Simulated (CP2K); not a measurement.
# SiH2ClO2 (SMILES [O][SiH](O)Cl): PM3

Aim: the energy change on altering one bond length of SiH2ClO2 at PM3, from 2 runs. 

Program for the calculation: CP2K 2026.2.

2 further runs of the same task are left out: 1 that didn't finish, 1 set aside as unsound or not needed.

### 1 The system as given

SiH2ClO2: 6 atoms, total charge 0, spin state doublet. As SMILES, `[O][SiH](O)Cl`. The shape is that of a GFN2-xTB optimisation. This is one conformer, not always the lowest.

Bond lengths: O1–Si2 1.522 Å, Si2–O3 1.622 Å, Si2–Cl4 2.090 Å, Si2–H5 1.497 Å, O3–H6 0.954 Å. Angles: O1–Si2–O3 124.7°, O1–Si2–Cl4 120.5°, O3–Si2–Cl4 101.6°, O1–Si2–H5 112.9°, O3–Si2–H5 102.6°, Cl4–Si2–H5 87.3°, Si2–O3–H6 121.4°.

### 2 Energy and gradient at PM3

The input, gas.inp:

```
&GLOBAL
 PROJECT_NAME gas
 RUN_TYPE ENERGY_FORCE
 PRINT_LEVEL MEDIUM
&END GLOBAL

&FORCE_EVAL
 METHOD QS
 &DFT
  MULTIPLICITY 2
  SPIN_POLARIZED T
  &QS
   METHOD PM3
   EPS_DEFAULT 1.0E-10
   &SE
    &COULOMB
     CUTOFF [angstrom] 50
     RC_RANGE [angstrom] 0
    &END COULOMB
    &EXCHANGE
     CUTOFF [angstrom] 50
     RC_RANGE [angstrom] 0
    &END EXCHANGE
   &END SE
  &END QS
  &POISSON
   PERIODIC NONE
   POISSON_SOLVER ANALYTIC
  &END POISSON
  &SCF
   SCF_GUESS ATOMIC
   EPS_SCF 1.0E-06
   MAX_SCF 100
   ADDED_MOS 2
   &DIAGONALIZATION
    ALGORITHM STANDARD
   &END DIAGONALIZATION
   &MIXING
    METHOD DIRECT_P_MIXING
    ALPHA 0.4
   &END MIXING
  &END SCF
  &PRINT
   &MOMENTS
    PERIODIC F
    REFERENCE COM
    MAX_MOMENT 1
   &END MOMENTS
   &MO ON
    ENERGIES T
    OCCUPATION_NUMBERS T
    NDIGITS 6
    &EACH
     QS_SCF 0
    &END EACH
    ADD_LAST NUMERIC
   &END MO
   &HIRSHFELD OFF
   &END HIRSHFELD
  &END PRINT
 &END DFT
 &SUBSYS
  &CELL
   ABC 10.7 10.5 10.8
   PERIODIC NONE
  &END CELL
  &COORD
   O      0.752880    -1.309630    -0.986230
   Si     0.041680    -0.131050    -0.335870
   O      0.099720     0.224320     1.246090
   Cl    -1.958430     0.277310    -0.783730
   H      0.378520     1.178820    -0.978490
   H      0.685630    -0.239770     1.838240
  &END COORD
  &TOPOLOGY
   &CENTER_COORDINATES
   &END CENTER_COORDINATES
  &END TOPOLOGY
 &END SUBSYS
 &PRINT
  &FORCES ON
  &END FORCES
 &END PRINT
&END FORCE_EVAL
```

The run is started by

```sh
$ OMP_NUM_THREADS=1 cp2k.psmp -i gas.inp > gas.out 2>&1
```

Log:

```text
CP2K| version string:                                       CP2K version 2026.2
[...]
 GLOBAL| Method name                                                        CP2K
[...]
 GLOBAL| Run type                                                   ENERGY_FORCE
[...]
                             - Atoms:                                          6
[...]
                             - Spherical basis functions:                     18
[...]
 Number of electrons:                                                         13
[...]
     1 P_Mix/Diag. 0.40E+00    0.0     0.33966072       -33.0278724088 -3.30E+01
[...]
    35 DIIS/Diag.  0.48E-06    0.0     0.00000050       -37.0785154086 -2.96E-12
  *** SCF run converged in    35 steps ***
  Core-core repulsion energy [eV]:                           1277.74349270358357
  Core Hamiltonian energy [eV]:                             -1621.87621387111085
  Two-electron integral energy [eV]:                        -1329.64998889375170
  Electronic energy [eV]:                                   -2286.70120831798658
  Total energy [eV]:                                        -1008.95771561440301
  Atomic reference energy [eV]:                              1003.45573488808316
  Heat of formation [kcal/mol]:                              -126.87869976206142
[...]
 SE_DIPOLE| Moment [Debye]         -2.92177875       0.33280667      -1.02140778
 SE_DIPOLE| Derivative [a.u.]       0.00000000       0.00000000       0.00000000
 ENERGY| Total FORCE_EVAL ( QS ) energy [hartree]            -37.078515408592231
 FORCES| Atomic forces [hartree/bohr]
 FORCES|   Atom     x               y               z               |f|
 FORCES|      1  2.91274799E-02 -4.53787514E-02 -2.66578714E-02   6.01521676E-02
 FORCES|      2 -3.90718956E-02  4.12113015E-02 -9.84714113E-04   5.67974829E-02
 FORCES|      3  1.20171989E-02 -2.37377690E-03  4.72520364E-02   4.88139614E-02
 FORCES|      4 -1.04669718E-02 -7.04664175E-03 -1.03458501E-03   1.26602932E-02
 FORCES|      5  1.59395694E-02  9.98353676E-03 -1.37274077E-02   2.32848148E-02
 FORCES|      6 -7.54538080E-03  3.60433175E-03 -4.84745821E-03   9.66549688E-03
 FORCES| Sum     2.49800181E-16 -3.53883589E-16 -8.60422844E-16
 FORCES| Total atomic force                                       9.63307425E-16
[...]
```

Run time: 0.26 s. Hardware: 1 thread of Arm Neoverse V2, shared host.

### 3 The distorted shape, same level

The input, gas.inp:

```
&GLOBAL
    PROJECT_NAME gas
    RUN_TYPE ENERGY_FORCE
    PRINT_LEVEL MEDIUM
&END GLOBAL

&FORCE_EVAL
    METHOD Quickstep
    &DFT
        MULTIPLICITY 2
        UKS T
        &QS
            METHOD PM3
            EPS_DEFAULT 1.0E-10
            &SE
                &COULOMB
                    CUTOFF [angstrom] 50
                    RC_RANGE [angstrom] 0
                &END COULOMB
                &EXCHANGE
                    CUTOFF [angstrom] 50
                    RC_RANGE [angstrom] 0
                &END EXCHANGE
            &END SE
        &END QS
        &POISSON
            PERIODIC NONE
            POISSON_SOLVER ANALYTIC
        &END POISSON
        &SCF
            SCF_GUESS ATOMIC
            EPS_SCF 1.0E-06
            MAX_SCF 100
            ADDED_MOS 2
            &DIAGONALIZATION
                ALGORITHM STANDARD
            &END DIAGONALIZATION
            &MIXING
                METHOD DIRECT_P_MIXING
                ALPHA 0.4
            &END MIXING
        &END SCF
        &PRINT
            &MOMENTS
                PERIODIC F
                REFERENCE COM
                MAX_MOMENT 1
            &END MOMENTS
            &MO ON
                ENERGIES T
                OCCUPATION_NUMBERS T
                NDIGITS 6
                &EACH
                    QS_SCF 0
                &END EACH
                ADD_LAST NUMERIC
            &END MO
            &HIRSHFELD OFF
            &END HIRSHFELD
        &END PRINT
    &END DFT
    &SUBSYS
        &CELL
            ABC 11.1 11.2 11.2
            PERIODIC NONE
        &END CELL
        &COORD
            O      1.179598    -2.016775    -1.376444
            Si     0.041680    -0.131050    -0.335870
            O      0.099720     0.224320     1.246090
            Cl    -1.958430     0.277310    -0.783730
            H      0.378520     1.178820    -0.978490
            H      0.685630    -0.239770     1.838240
        &END COORD
        &TOPOLOGY
            &CENTER_COORDINATES
            &END CENTER_COORDINATES
        &END TOPOLOGY
    &END SUBSYS
    &PRINT
        &FORCES ON
        &END FORCES
    &END PRINT
&END FORCE_EVAL
```

The run is started by

```sh
$ OMP_NUM_THREADS=1 cp2k.psmp -i gas.inp -o gas.out
```

Log:

```text
CP2K| version string:                                       CP2K version 2026.2
[...]
 GLOBAL| Method name                                                        CP2K
[...]
 GLOBAL| Run type                                                   ENERGY_FORCE
[...]
                             - Atoms:                                          6
[...]
                             - Spherical basis functions:                     18
[...]
 Number of electrons:                                                         13
[...]
     1 P_Mix/Diag. 0.40E+00    0.0     0.34289363       -33.2206955149 -3.32E+01
[...]
    62 DIIS/Diag.  0.28E-06    0.0     0.00000029       -36.9578352372 -1.92E-12
  *** SCF run converged in    62 steps ***
  Core-core repulsion energy [eV]:                           1156.73264047247130
  Core Hamiltonian energy [eV]:                             -1604.08161789446171
  Two-electron integral energy [eV]:                        -1116.64972744736451
  Electronic energy [eV]:                                   -2162.40648161814397
  Total energy [eV]:                                        -1005.67384114567267
  Atomic reference energy [eV]:                              1003.45573488808316
  Heat of formation [kcal/mol]:                               -51.15074950204312
[...]
 SE_DIPOLE| Moment [Debye]         -2.03165023       0.02011036      -2.06120795
 SE_DIPOLE| Derivative [a.u.]       0.00000000       0.00000000       0.00000000
 ENERGY| Total FORCE_EVAL ( QS ) energy [hartree]            -36.957835237158335
 FORCES| Atomic forces [hartree/bohr]
 FORCES|   Atom     x               y               z               |f|
 FORCES|      1 -3.38429236E-02  5.18647147E-02  3.20762548E-02   6.97436609E-02
 FORCES|      2  1.43458492E-02 -1.97303418E-02 -5.73321278E-02   6.23062008E-02
 FORCES|      3  1.55751481E-02 -1.58342826E-02  3.73518375E-02   4.34565244E-02
 FORCES|      4 -7.61821660E-03 -1.66794890E-02  3.72592005E-04   1.83407035E-02
 FORCES|      5  1.96185278E-02 -3.62938199E-03 -1.04294463E-02   2.25129385E-02
 FORCES|      6 -8.07838491E-03  4.00878071E-03 -2.03911019E-03   9.24600432E-03
 FORCES| Sum    -4.44089210E-16 -6.52256027E-16  1.66533454E-16
 FORCES| Total atomic force                                       8.06465463E-16
[...]
```

It took 0.3 s on 1 thread of Arm Neoverse V2, shared host.

### 4 Summary of results

Level: PM3.

| quantity | value |
| --- | --- |
| first shape: total energy | -37.07852 Eh |
| first shape: dipole moment | 3.11 D |
| first shape: HOMO energy (highest over α and β) | -9.62 eV |
| first shape: LUMO energy (lowest over α and β) | -1.66 eV |
| first shape: heat of formation at this unrelaxed shape | -126.9 kcal/mol |
| first shape: largest force on an atom | 3.093 eV/Å |
| distorted shape: total energy | -36.95784 Eh |
| distorted shape: dipole moment | 2.89 D |
| distorted shape: HOMO energy (highest over α and β) | -9.61 eV |
| distorted shape: LUMO energy (lowest over α and β) | -1.96 eV |
| distorted shape: heat of formation at this unrelaxed shape | -51.2 kcal/mol |
| distorted shape: largest force on an atom | 3.586 eV/Å |
| energy change with the O1–Si2 bond stretched from 1.522 to 2.436 Å | 3.284 eV |

In words: With the O1–Si2 bond stretched from 1.522 to 2.436 Å the energy rises by 3.28 eV (317 kJ/mol). The first shape isn't relaxed at this level, so the change isn't measured from a minimum. The largest force (first shape) is 3.09 eV/Å: the shape isn't a stationary point for this species at this level.
